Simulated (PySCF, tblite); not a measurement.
# C6H12O2: deprotonation, NMR shifts, part 2 of 4

tblite 0.8.0 and PySCF 2.14.0. Atoms count from 0.

## Step 9: Single point (C₆H₁₁O₂−, C=C([O-])OCCCC, multiplicity 1): wB97X-D3(BJ)/ma-def2-TZVP

Geometry: PBE0-D3(BJ)/ma-def2-SVP.

Job settings and geometry (Å):

```
{"job": {"kind": "sp", "xc": "wB97X", "basis": "ma-def2-TZVP", "d3": "d3bj", "grid": 2}, "charge": -1, "multiplicity": 1}
C      2.616231     1.289216     0.398153
C      1.467900     0.711669    -0.415795
C      1.089113    -0.706702    -0.015302
C     -0.110394    -1.251541    -0.783944
O     -1.236110    -0.438013    -0.664962
C     -1.992841    -0.597614     0.542888
C     -2.870972     0.449981     0.748757
O     -1.766632    -1.621449     1.215924
H      2.864838     2.318273     0.089090
H      2.361518     1.318460     1.470399
H      3.531970     0.681157     0.296238
H      1.727952     0.732517    -1.491081
H      0.571326     1.343515    -0.308466
H      1.950692    -1.387565    -0.162220
H      0.839712    -0.738104     1.059088
H      0.129121    -1.298588    -1.863767
H     -0.334666    -2.272334    -0.426505
H     -3.535055     0.422843     1.614116
H     -2.932879     1.274994     0.037289
```

Log:

```text
coarse grid: 15512 points
cycle   1  E = -385.8466329404  dE =  1.155e+00  |g| = 9.826e-01  |ddm| = 3.179e+00
cycle   2  E = -385.8140358258  dE =  3.260e-02  |g| = 1.169e+00  |ddm| = 6.214e+00
cycle   3  E = -386.0420733698  dE = -2.280e-01  |g| = 1.267e-01  |ddm| = 5.040e+00
cycle   4  E = -386.0448228498  dE = -2.749e-03  |g| = 6.314e-02  |ddm| = 1.970e-01
cycle   5  E = -386.0456050079  dE = -7.822e-04  |g| = 1.511e-02  |ddm| = 1.558e-01
cycle   6  E = -386.0456611194  dE = -5.611e-05  |g| = 5.587e-03  |ddm| = 5.126e-02
cycle   7  E = -386.0456744604  dE = -1.334e-05  |g| = 1.582e-03  |ddm| = 3.329e-02
cycle   8  E = -386.0456772876  dE = -2.827e-06  |g| = 6.672e-04  |ddm| = 2.222e-02
final grid: 148760 points
cycle   9  E = -386.0328930554  dE = -7.061e-05  |g| = 6.938e-03  |ddm| = 9.468e-02
cycle  10  E = -386.0328924097  dE =  6.457e-07  |g| = 7.382e-03  |ddm| = 1.531e-02
cycle  11  E = -386.0329011116  dE = -8.702e-06  |g| = 5.118e-04  |ddm| = 5.712e-03
cycle  12  E = -386.0329011671  dE = -5.550e-08  |g| = 2.988e-04  |ddm| = 1.980e-03
cycle  13  E = -386.0329011878  dE = -2.074e-08  |g| = 7.679e-05  |ddm| = 9.675e-04
cycle  14  E = -386.0329011896  dE = -1.807e-09  |g| = 3.987e-05  |ddm| = 5.462e-04
converged SCF energy = -386.0329011896
```

Run time: 38 s. Hardware: 1 thread of Intel Xeon Platinum 8488C, shared host; peak memory 1.4 GiB.

## Step 10: Single point (C₆H₁₂O₂): wB97X-D3(BJ)/ma-def2-TZVP in 1,4-dioxane

Geometry: PBE0-D3(BJ)/ma-def2-SVP.

Job settings and geometry (Å):

```
{"job": {"kind": "sp", "xc": "wB97X", "basis": "ma-def2-TZVP", "d3": "d3bj", "grid": 2, "solvent": "1,4-dioxane"}, "charge": 0, "multiplicity": 1}
C      2.838706     1.383297     0.126678
C      1.517744     0.778906    -0.321859
C      1.255679    -0.596171     0.278278
C     -0.044195    -1.226010    -0.163407
O     -1.124176    -0.412745     0.296514
C     -2.358874    -0.799342    -0.045080
C     -3.396239     0.139610     0.495440
O     -2.582060    -1.784271    -0.702705
H      2.999934     2.377599    -0.316745
H      2.873274     1.499882     1.221912
H      3.691487     0.748315    -0.163539
H      1.498635     0.700443    -1.423593
H      0.687409     1.451763    -0.051373
H      2.069180    -1.287806    -0.002726
H      1.270928    -0.535324     1.380420
H     -0.103353    -1.308084    -1.261584
H     -0.164036    -2.242384     0.244495
H     -4.390654    -0.179273     0.164358
H     -3.353888     0.148579     1.594481
H     -3.193897     1.164471     0.152579
```

Log:

```text
final grid: 154128 points
cycle   1  E = -386.6472413787  dE = -1.929e-04  |g| = 1.512e-02  |ddm| = 1.313e-01
cycle   2  E = -386.6472315312  dE =  9.847e-06  |g| = 1.867e-02  |ddm| = 3.549e-02
cycle   3  E = -386.6472882465  dE = -5.672e-05  |g| = 1.607e-03  |ddm| = 1.086e-02
cycle   4  E = -386.6472892642  dE = -1.018e-06  |g| = 9.322e-04  |ddm| = 6.838e-03
cycle   5  E = -386.6472894875  dE = -2.233e-07  |g| = 2.662e-04  |ddm| = 2.222e-03
cycle   6  E = -386.6472895105  dE = -2.296e-08  |g| = 7.185e-05  |ddm| = 7.095e-04
cycle   7  E = -386.6472895127  dE = -2.230e-09  |g| = 2.478e-05  |ddm| = 2.229e-04
converged SCF energy = -386.6472895127
```

It took 35 s on 1 thread of Intel Xeon Platinum 8488C, shared host; peak memory 1.8 GiB.

## Step 11: Single point (C6H11O2−, C=C([O-])OCCCC, multiplicity 1): wB97X-D3(BJ)/ma-def2-TZVP in 1,4-dioxane

Geometry: PBE0-D3(BJ)/ma-def2-SVP.

Job settings and geometry (Å):

```
{"job": {"kind": "sp", "xc": "wB97X", "basis": "ma-def2-TZVP", "d3": "d3bj", "grid": 2, "solvent": "1,4-dioxane"}, "charge": -1, "multiplicity": 1}
C      2.616231     1.289216     0.398153
C      1.467900     0.711669    -0.415795
C      1.089113    -0.706702    -0.015302
C     -0.110394    -1.251541    -0.783944
O     -1.236110    -0.438013    -0.664962
C     -1.992841    -0.597614     0.542888
C     -2.870972     0.449981     0.748757
O     -1.766632    -1.621449     1.215924
H      2.864838     2.318273     0.089090
H      2.361518     1.318460     1.470399
H      3.531970     0.681157     0.296238
H      1.727952     0.732517    -1.491081
H      0.571326     1.343515    -0.308466
H      1.950692    -1.387565    -0.162220
H      0.839712    -0.738104     1.059088
H      0.129121    -1.298588    -1.863767
H     -0.334666    -2.272334    -0.426505
H     -3.535055     0.422843     1.614116
H     -2.932879     1.274994     0.037289
```

Log:

```text
final grid: 148760 points
cycle   1  E = -386.0827857736  dE = -1.026e-03  |g| = 1.837e-02  |ddm| = 4.288e-01
cycle   2  E = -386.0828720352  dE = -8.626e-05  |g| = 1.360e-02  |ddm| = 1.151e-01
cycle   3  E = -386.0829085951  dE = -3.656e-05  |g| = 3.468e-03  |ddm| = 2.558e-02
cycle   4  E = -386.0829122136  dE = -3.619e-06  |g| = 1.893e-03  |ddm| = 2.077e-02
cycle   5  E = -386.0829132874  dE = -1.074e-06  |g| = 3.893e-04  |ddm| = 1.092e-02
cycle   6  E = -386.0829133421  dE = -5.479e-08  |g| = 1.659e-04  |ddm| = 3.068e-03
cycle   7  E = -386.0829133523  dE = -1.013e-08  |g| = 6.057e-05  |ddm| = 1.240e-03
cycle   8  E = -386.0829133549  dE = -2.593e-09  |g| = 1.778e-05  |ddm| = 9.007e-04
converged SCF energy = -386.0829133549
```

Run time: 36 s. Hardware: 1 thread of Intel Xeon Platinum 8488C, shared host; peak memory 1.8 GiB.

## Step 12: Single point (C₆H₁₁O₂ radical): wB97X-D3(BJ)/ma-def2-TZVP

Geometry: PBE0-D3(BJ)/ma-def2-SVP, that of another charge or spin state.

Job settings and geometry (Å):

```
{"job": {"kind": "sp", "xc": "wB97X", "basis": "ma-def2-TZVP", "d3": "d3bj", "grid": 2}, "charge": 0, "multiplicity": 2}
C      2.825188     1.415461     0.177562
C      1.582347     0.809184    -0.460720
C      1.191414    -0.558775     0.100529
C     -0.047600    -1.162711    -0.500069
O     -1.163395    -0.393180     0.020637
C     -2.322981    -0.918496     0.291768
C     -3.360579     0.130979     0.629300
O     -2.608412    -2.111148     0.238862
H      3.084099     2.395674    -0.259286
H      2.687727     1.561230     1.262849
H      3.701193     0.754636     0.050970
H      1.719030     0.703505    -1.551330
H      0.726012     1.494534    -0.332891
H      2.020613    -1.266415    -0.095085
H      1.150343    -0.447475     1.222638
H     -0.189055    -2.204460    -0.166009
H     -4.105684     0.177798    -0.184382
H     -3.898557    -0.159301     1.544922
H     -2.910932     1.124979     0.758679
```

Log:

```text
final grid: 148760 points
cycle   1  E = -385.9211398639  dE = -3.918e-02  |g| = 2.474e-01  |ddm| = 2.041e+00
cycle   2  E = -385.9326637070  dE = -1.152e-02  |g| = 1.985e-01  |ddm| = 3.894e-01
cycle   3  E = -385.9506385883  dE = -1.797e-02  |g| = 3.598e-02  |ddm| = 2.100e-01
cycle   4  E = -385.9511254357  dE = -4.868e-04  |g| = 1.108e-02  |ddm| = 4.150e-02
cycle   5  E = -385.9512545556  dE = -1.291e-04  |g| = 5.267e-03  |ddm| = 4.084e-02
cycle   6  E = -385.9512874178  dE = -3.286e-05  |g| = 1.235e-03  |ddm| = 2.083e-02
cycle   7  E = -385.9512907209  dE = -3.303e-06  |g| = 4.911e-04  |ddm| = 5.744e-03
cycle   8  E = -385.9512910028  dE = -2.820e-07  |g| = 2.627e-04  |ddm| = 1.535e-03
cycle   9  E = -385.9512910721  dE = -6.926e-08  |g| = 9.824e-05  |ddm| = 7.165e-04
cycle  10  E = -385.9512910872  dE = -1.514e-08  |g| = 4.395e-05  |ddm| = 3.311e-04
cycle  11  E = -385.9512910914  dE = -4.187e-09  |g| = 2.306e-05  |ddm| = 1.639e-04
converged SCF energy = -385.9512910914
```

Wall time 65 s (1 thread of Intel Xeon Platinum 8488C, shared host); peak memory 1.8 GiB.

## Step 13: Geometry optimisation with GFN2-xTB

This step treats C6H11O2−, `C[CH-]CCOC(C)=O`.

Job settings and geometry (Å):

```
{"job": {"kind": "relax", "xc": "GFN2-xTB", "basis": "xTB"}, "charge": -1, "multiplicity": 1}
C      2.854900     1.377200     0.121400
C      1.507000     0.787600    -0.344900
C      1.273100    -0.603800     0.281500
C     -0.046700    -1.211400    -0.184000
O     -1.127400    -0.416600     0.307900
C     -2.369900    -0.801100    -0.053900
C     -3.395800     0.145400     0.484400
O     -2.570600    -1.775300    -0.697700
H      3.008900     2.370800    -0.318000
H      2.863900     1.497200     1.227200
H      3.684600     0.744300    -0.170400
H      0.679000     1.445100    -0.051500
H      2.058000    -1.285500     0.013900
H      1.278300    -0.537200     1.371500
H     -0.110800    -1.291200    -1.261100
H     -0.170400    -2.240500     0.265500
H     -4.389500    -0.173100     0.167400
H     -3.357400     0.137200     1.591000
H     -3.196000     1.170300     0.161000
```

Log:

```text
step      E/eV     max force
  0    -726.40474    3.758
  1    -726.48030    3.566
  2    -726.57554    0.610
  3    -726.58773    0.298
  4    -726.59580    0.327
  5    -726.60060    0.152
  6    -726.60227    0.127
  7    -726.60506    0.177
  8    -726.60737    0.209
  9    -726.60944    0.130
 10    -726.61067    0.072
 11    -726.61167    0.081
 12    -726.61280    0.122
 13    -726.61409    0.109
 14    -726.61524    0.080
 15    -726.61620    0.082
 16    -726.61711    0.080
 17    -726.61812    0.089
 18    -726.61915    0.064
 19    -726.62005    0.067
 20    -726.62085    0.073
 21    -726.62163    0.081
 22    -726.62234    0.061
 23    -726.62290    0.055
 24    -726.62331    0.044
 25    -726.62362    0.047
 26    -726.62386    0.039
 27    -726.62403    0.032
 28    -726.62419    0.032
 29    -726.62434    0.033
 30    -726.62450    0.032
 31    -726.62467    0.032
 32    -726.62484    0.037
 33    -726.62507    0.040
 34    -726.62537    0.049
 35    -726.62570    0.043
 36    -726.62600    0.040
 37    -726.62624    0.038
 38    -726.62647    0.050
 39    -726.62672    0.048
 40    -726.62697    0.040
 41    -726.62722    0.042
 42    -726.62745    0.036
 43    -726.62767    0.035
 44    -726.62786    0.029
 45    -726.62797    0.029
 46    -726.62806    0.029
 47    -726.62815    0.027
 48    -726.62827    0.023
 49    -726.62838    0.024
 50    -726.62848    0.027
 51    -726.62858    0.027
 52    -726.62870    0.033
 53    -726.62885    0.031
 54    -726.62900    0.032
 55    -726.62914    0.033
 56    -726.62931    0.028
 57    -726.62953    0.042
 58    -726.62980    0.046
 59    -726.63005    0.037
 60    -726.63020    0.032
 61    -726.63030    0.024
 62    -726.63039    0.019
 63    -726.63047    0.020
 64    -726.63053    0.020
 65    -726.63060    0.021
 66    -726.63067    0.023
 67    -726.63073    0.024
 68    -726.63078    0.017
 69    -726.63081    0.014
 70    -726.63085    0.017
 71    -726.63089    0.019
 72    -726.63093    0.015
 73    -726.63096    0.010
```

Relaxation path: (not every step is listed)

| step | energy from step 0 (eV) | largest force (eV/Å) |
| --- | --- | --- |
| 0 | 0.0000 | 3.7580 |
| 1 | -0.0756 | 3.5657 |
| 2 | -0.1708 | 0.6099 |
| 3 | -0.1830 | 0.2978 |
| 4 | -0.1911 | 0.3272 |
| 5 | -0.1959 | 0.1517 |
| 6 | -0.1975 | 0.1274 |
| 7 | -0.2003 | 0.1766 |
| 8 | -0.2026 | 0.2087 |
| 14 | -0.2105 | 0.0803 |
| 20 | -0.2161 | 0.0730 |
| 26 | -0.2191 | 0.0388 |
| 32 | -0.2201 | 0.0373 |
| 38 | -0.2217 | 0.0502 |
| 44 | -0.2231 | 0.0287 |
| 50 | -0.2237 | 0.0274 |
| 56 | -0.2246 | 0.0282 |
| 62 | -0.2257 | 0.0194 |
| 68 | -0.2260 | 0.0166 |
| 69 | -0.2261 | 0.0144 |
| 70 | -0.2261 | 0.0166 |
| 71 | -0.2262 | 0.0193 |
| 72 | -0.2262 | 0.0151 |
| 73 | -0.2262 | 0.0100 |

Distances of close pairs at the start and the end, largest changes first:

| bond | before (Å) | after (Å) | change (Å) |
| --- | --- | --- | --- |
| C5–O7 | 1.185 | 1.229 | +0.044 |
| C3–H15 | 1.130 | 1.102 | -0.028 |
| C2–H12 | 1.073 | 1.101 | +0.027 |
| C0–C1 | 1.543 | 1.516 | -0.027 |
| C1–C2 | 1.544 | 1.517 | -0.027 |
| C2–H13 | 1.092 | 1.118 | +0.026 |
| C5–C6 | 1.496 | 1.517 | +0.021 |
| C6–H17 | 1.107 | 1.089 | -0.018 |

The end geometry stands in the next job.

## Step 14: Vibrational analysis with GFN2-xTB

Job settings and geometry (Å):

```
{"job": {"kind": "ir", "xc": "GFN2-xTB", "basis": "xTB"}, "charge": -1, "multiplicity": 1}
C      2.845227     1.348764     0.125134
C      1.594047     0.708927    -0.444258
C      1.255126    -0.556039     0.320737
C     -0.038096    -1.183626    -0.182782
O     -1.138429    -0.478485     0.379933
C     -2.365736    -0.798661    -0.061041
C     -3.408344     0.107343     0.565279
O     -2.624943    -1.700795    -0.853779
H      3.068742     2.288284    -0.390275
H      2.807186     1.583207     1.216526
H      3.708463     0.684922    -0.010125
H      0.748626     1.418084    -0.345623
H      2.061466    -1.293174     0.187299
H      1.135963    -0.424264     1.424899
H     -0.089340    -1.115852    -1.276606
H     -0.124037    -2.244660     0.101216
H     -4.400678    -0.212951     0.258875
H     -3.324450     0.073854     1.650678
H     -3.237430     1.134636     0.245129
```

Log:

```text
mode    cm-1     km/mol
  1      31.1      3.20
  2      47.3      2.55
  3      54.9      1.43
  4      88.4     10.00
  5     159.8      2.56
  6     178.8      4.92
  7     226.4      8.64
  8     247.4      9.89
  9     284.7      8.61
 10     394.0      3.63
 11     459.7      1.51
 12     498.7     13.21
 13     607.0     17.76
 14     760.6    302.18
 15     824.6     63.21
 16     865.3    108.76
 17     916.5    138.79
 18     958.8     38.72
 19     980.6      1.60
 20     985.7     15.74
 21    1016.3     52.10
 22    1047.5     75.37
 23    1082.6    116.28
 24    1100.1     17.27
 25    1135.9     43.97
 26    1154.1     38.99
 27    1196.4     57.60
 28    1236.5     18.50
 29    1295.0     24.73
 30    1327.4      1.62
 31    1355.0     22.76
 32    1358.3      8.10
 33    1397.3    149.85
 34    1463.5      1.79
 35    1472.2     14.89
 36    1475.5      9.34
 37    1487.6     32.55
 38    1521.9     16.25
 39    1537.1     13.44
 40    1682.7   1065.58
 41    2569.9     56.85
 42    2590.7    861.30
 43    2735.3    244.99
 44    2833.6     76.62
 45    2854.8    177.22
 46    2893.5    301.53
 47    2909.0     62.55
 48    2932.8    257.90
 49    2985.2     31.11
 50    3000.1     50.77
 51    3042.8     31.19
ZPE 402.309  H(298)-E 432.144  G(298)-E 309.606 kJ/mol  S 410.99 J/(mol K)
```

The strongest bands and the atoms that carry them (share of the mass-weighted mode):

| cm⁻¹ | km/mol | atoms |
| --- | --- | --- |
| 761 | 302.2 | H11 44 %, C1 18 % |
| 1397 | 149.8 | H8 28 %, H10 28 %, H9 27 %, C0 15 % |
| 1683 | 1065.6 | C5 65 %, O7 31 % |
| 2591 | 861.3 | H9 74 %, H13 19 % |
| 2735 | 245.0 | H11 93 % |
| 2855 | 177.2 | H12 82 % |
| 2894 | 301.5 | H10 88 % |
| 2933 | 257.9 | H8 91 % |

## Step 15: Optimising the geometry at PBE0-D3(BJ)/ma-def2-SVP

This step treats C₆H₁₁O₂−, `C[CH-]CCOC(C)=O`.

The job, as its differences from that of step 14:

```diff
@@ -1,2 +1,2 @@
-{"job": {"kind": "ir", "xc": "GFN2-xTB", "basis": "xTB"}, "charge": -1, "multiplicity": 1}
+{"job": {"xc": "PBE0", "basis": "ma-def2-SVP", "d3": "d3bj", "grid": 1, "kind": "geom"}, "charge": -1, "multiplicity": 1}
 C      2.845227     1.348764     0.125134
```

Log:

```text
step   0  E = -384.96064997  max force = 0.028858
step   1  E = -384.96350354  max force = 0.005671
step   2  E = -384.96400186  max force = 0.004518
step   3  E = -384.96416979  max force = 0.004609
step   4  E = -384.96444843  max force = 0.003326
step   5  E = -384.96463808  max force = 0.001792
step   6  E = -384.96472497  max force = 0.001292
step   7  E = -384.96474861  max force = 0.000481
step   8  E = -384.96475378  max force = 0.000279
optimisation converged
```

Run time: 2.2 min. Hardware: 1 thread of Intel Xeon Platinum 8488C, shared host; peak memory 1.1 GiB.

Relaxation path:

| step | energy from step 0 (eV) | largest force component (eV/Å) |
| --- | --- | --- |
| 0 | 0.0000 | 1.4839 |
| 1 | -0.0776 | 0.2916 |
| 2 | -0.0912 | 0.2323 |
| 3 | -0.0958 | 0.2370 |
| 4 | -0.1034 | 0.1710 |
| 5 | -0.1085 | 0.0921 |
| 6 | -0.1109 | 0.0664 |
| 7 | -0.1115 | 0.0247 |
| 8 | -0.1117 | 0.0143 |

Close pairs (by a distance rule), those that changed most:

| bond | before (Å) | after (Å) | change (Å) |
| --- | --- | --- | --- |
| O4–C5 | 1.343 | 1.314 | -0.029 |
| C2–H13 | 1.118 | 1.141 | +0.023 |
| C3–O4 | 1.423 | 1.444 | +0.021 |
| C0–H9 | 1.117 | 1.138 | +0.021 |
| C1–C2 | 1.517 | 1.497 | -0.020 |
| C5–O7 | 1.229 | 1.214 | -0.015 |
| C2–C3 | 1.523 | 1.508 | -0.015 |
| C0–H10 | 1.097 | 1.110 | +0.013 |

The final coordinates are the input of the step that follows.

| at the end point | value |
| --- | --- |
| point group (found at 0.08 Å tolerance) | C1 |
| rotational constants (GHz, main isotopes) | 5.060, 0.855, 0.771 |

## Step 16: Single point (C₆H₁₁O₂−, C[CH-]CCOC(C)=O, multiplicity 1): wB97X-D3(BJ)/ma-def2-TZVP

Geometry: PBE0-D3(BJ)/ma-def2-SVP.

Job settings and geometry (Å):

```
{"job": {"kind": "sp", "xc": "wB97X", "basis": "ma-def2-TZVP", "d3": "d3bj", "grid": 2}, "charge": -1, "multiplicity": 1}
C      2.814923     1.384796     0.057029
C      1.476817     0.816331    -0.333387
C      1.247958    -0.523311     0.293543
C     -0.019262    -1.223124    -0.130168
O     -1.156682    -0.467545     0.339735
C     -2.360945    -0.851904    -0.018210
C     -3.406860     0.104917     0.498407
O     -2.615168    -1.840903    -0.673853
H      2.958565     2.413309    -0.323484
H      3.017759     1.440183     1.175215
H      3.661617     0.791381    -0.346963
H      0.669029     1.513180    -0.032915
H      2.066531    -1.218588     0.014047
H      1.259228    -0.545250     1.434384
H     -0.080658    -1.269576    -1.229240
H     -0.111280    -2.241561     0.289766
H     -4.408372    -0.256431     0.235965
H     -3.314031     0.211094     1.589210
H     -3.237673     1.099573     0.060033
```

Log:

```text
coarse grid: 15512 points
cycle   1  E = -385.7397627676  dE =  1.281e+00  |g| = 1.045e+00  |ddm| = 3.820e+00
cycle   2  E = -385.6790441766  dE =  6.072e-02  |g| = 1.288e+00  |ddm| = 1.186e+02
cycle   3  E = -385.9805878204  dE = -3.015e-01  |g| = 1.109e-01  |ddm| = 9.211e+01
cycle   4  E = -385.9822275756  dE = -1.640e-03  |g| = 7.922e-02  |ddm| = 4.498e+00
cycle   5  E = -385.9834217423  dE = -1.194e-03  |g| = 1.268e-02  |ddm| = 1.558e+00
cycle   6  E = -385.9835035899  dE = -8.185e-05  |g| = 5.119e-03  |ddm| = 1.461e+00
cycle   7  E = -385.9835261662  dE = -2.258e-05  |g| = 2.088e-03  |ddm| = 7.869e-01
cycle   8  E = -385.9835334590  dE = -7.293e-06  |g| = 1.024e-03  |ddm| = 4.422e-01
final grid: 148760 points
cycle   9  E = -385.9705132753  dE = -6.945e-05  |g| = 6.072e-03  |ddm| = 2.445e-01
cycle  10  E = -385.9705141148  dE = -8.395e-07  |g| = 6.085e-03  |ddm| = 1.779e-01
cycle  11  E = -385.9705200935  dE = -5.979e-06  |g| = 5.517e-04  |ddm| = 2.410e-02
cycle  12  E = -385.9705202423  dE = -1.487e-07  |g| = 3.011e-04  |ddm| = 4.489e-02
cycle  13  E = -385.9705202945  dE = -5.222e-08  |g| = 1.108e-04  |ddm| = 2.833e-02
cycle  14  E = -385.9705203154  dE = -2.093e-08  |g| = 8.129e-05  |ddm| = 2.340e-02
cycle  15  E = -385.9705203247  dE = -9.307e-09  |g| = 2.596e-05  |ddm| = 2.052e-02
converged SCF energy = -385.9705203247
```

Wall time 42 s (1 thread of Intel Xeon Platinum 8488C, shared host); peak memory 1.5 GiB.

## Step 17: Single point (C6H11O2 radical): wB97X-D3(BJ)/ma-def2-TZVP

Geometry: PBE0-D3(BJ)/ma-def2-SVP, that of another charge or spin state.

The job, as its differences from that of step 16:

```diff
@@ -1,2 +1,2 @@
-{"job": {"kind": "sp", "xc": "wB97X", "basis": "ma-def2-TZVP", "d3": "d3bj", "grid": 2}, "charge": -1, "multiplicity": 1}
+{"job": {"kind": "sp", "xc": "wB97X", "basis": "ma-def2-TZVP", "d3": "d3bj", "grid": 2}, "charge": 0, "multiplicity": 2}
 C      2.814923     1.384796     0.057029
```

Log:

```text
final grid: 148760 points
cycle   1  E = -385.9222490824  dE = -3.592e-02  |g| = 2.496e-01  |ddm| = 9.353e+00
cycle   2  E = -385.9357668235  dE = -1.352e-02  |g| = 1.883e-01  |ddm| = 4.553e-01
cycle   3  E = -385.9534337042  dE = -1.767e-02  |g| = 2.209e-02  |ddm| = 4.743e-01
cycle   4  E = -385.9536629977  dE = -2.293e-04  |g| = 1.194e-02  |ddm| = 7.742e-02
cycle   5  E = -385.9537870647  dE = -1.241e-04  |g| = 2.693e-03  |ddm| = 7.356e-02
cycle   6  E = -385.9537974978  dE = -1.043e-05  |g| = 1.236e-03  |ddm| = 1.482e-02
cycle   7  E = -385.9537989512  dE = -1.453e-06  |g| = 4.529e-04  |ddm| = 3.383e-03
cycle   8  E = -385.9537991053  dE = -1.541e-07  |g| = 1.872e-04  |ddm| = 1.716e-03
cycle   9  E = -385.9537991354  dE = -3.005e-08  |g| = 5.831e-05  |ddm| = 7.420e-04
cycle  10  E = -385.9537991396  dE = -4.175e-09  |g| = 2.115e-05  |ddm| = 2.553e-04
converged SCF energy = -385.9537991396
```

It took 61 s on 1 thread of Intel Xeon Platinum 8488C, shared host; peak memory 1.8 GiB.

## Step 18: Single point (C6H11O2−, C[CH-]CCOC(C)=O, multiplicity 1): wB97X-D3(BJ)/ma-def2-TZVP in 1,4-dioxane

Geometry: PBE0-D3(BJ)/ma-def2-SVP.

The job, as its differences from that of step 17:

```diff
@@ -1,2 +1,2 @@
-{"job": {"kind": "sp", "xc": "wB97X", "basis": "ma-def2-TZVP", "d3": "d3bj", "grid": 2}, "charge": 0, "multiplicity": 2}
+{"job": {"kind": "sp", "xc": "wB97X", "basis": "ma-def2-TZVP", "d3": "d3bj", "grid": 2, "solvent": "1,4-dioxane"}, "charge": -1, "multiplicity": 1}
 C      2.814923     1.384796     0.057029
```

Log:

```text
final grid: 148760 points
cycle   1  E = -386.0190036540  dE = -1.332e-03  |g| = 2.622e-02  |ddm| = 1.000e+01
cycle   2  E = -386.0191561805  dE = -1.525e-04  |g| = 2.247e-02  |ddm| = 1.612e+00
cycle   3  E = -386.0192869980  dE = -1.308e-04  |g| = 3.725e-03  |ddm| = 7.184e-01
cycle   4  E = -386.0193020425  dE = -1.504e-05  |g| = 1.973e-03  |ddm| = 6.002e-01
cycle   5  E = -386.0193048804  dE = -2.838e-06  |g| = 8.220e-04  |ddm| = 2.130e-01
cycle   6  E = -386.0193054895  dE = -6.090e-07  |g| = 3.445e-04  |ddm| = 9.587e-02
cycle   7  E = -386.0193056615  dE = -1.720e-07  |g| = 1.823e-04  |ddm| = 5.880e-02
cycle   8  E = -386.0193056921  dE = -3.063e-08  |g| = 6.059e-05  |ddm| = 2.901e-02
cycle   9  E = -386.0193056961  dE = -4.005e-09  |g| = 2.148e-05  |ddm| = 1.441e-02
converged SCF energy = -386.0193056961
```

Run time: 37 s. Hardware: 1 thread of Intel Xeon Platinum 8488C, shared host; peak memory 1.8 GiB.

[end of part 2 of 4]
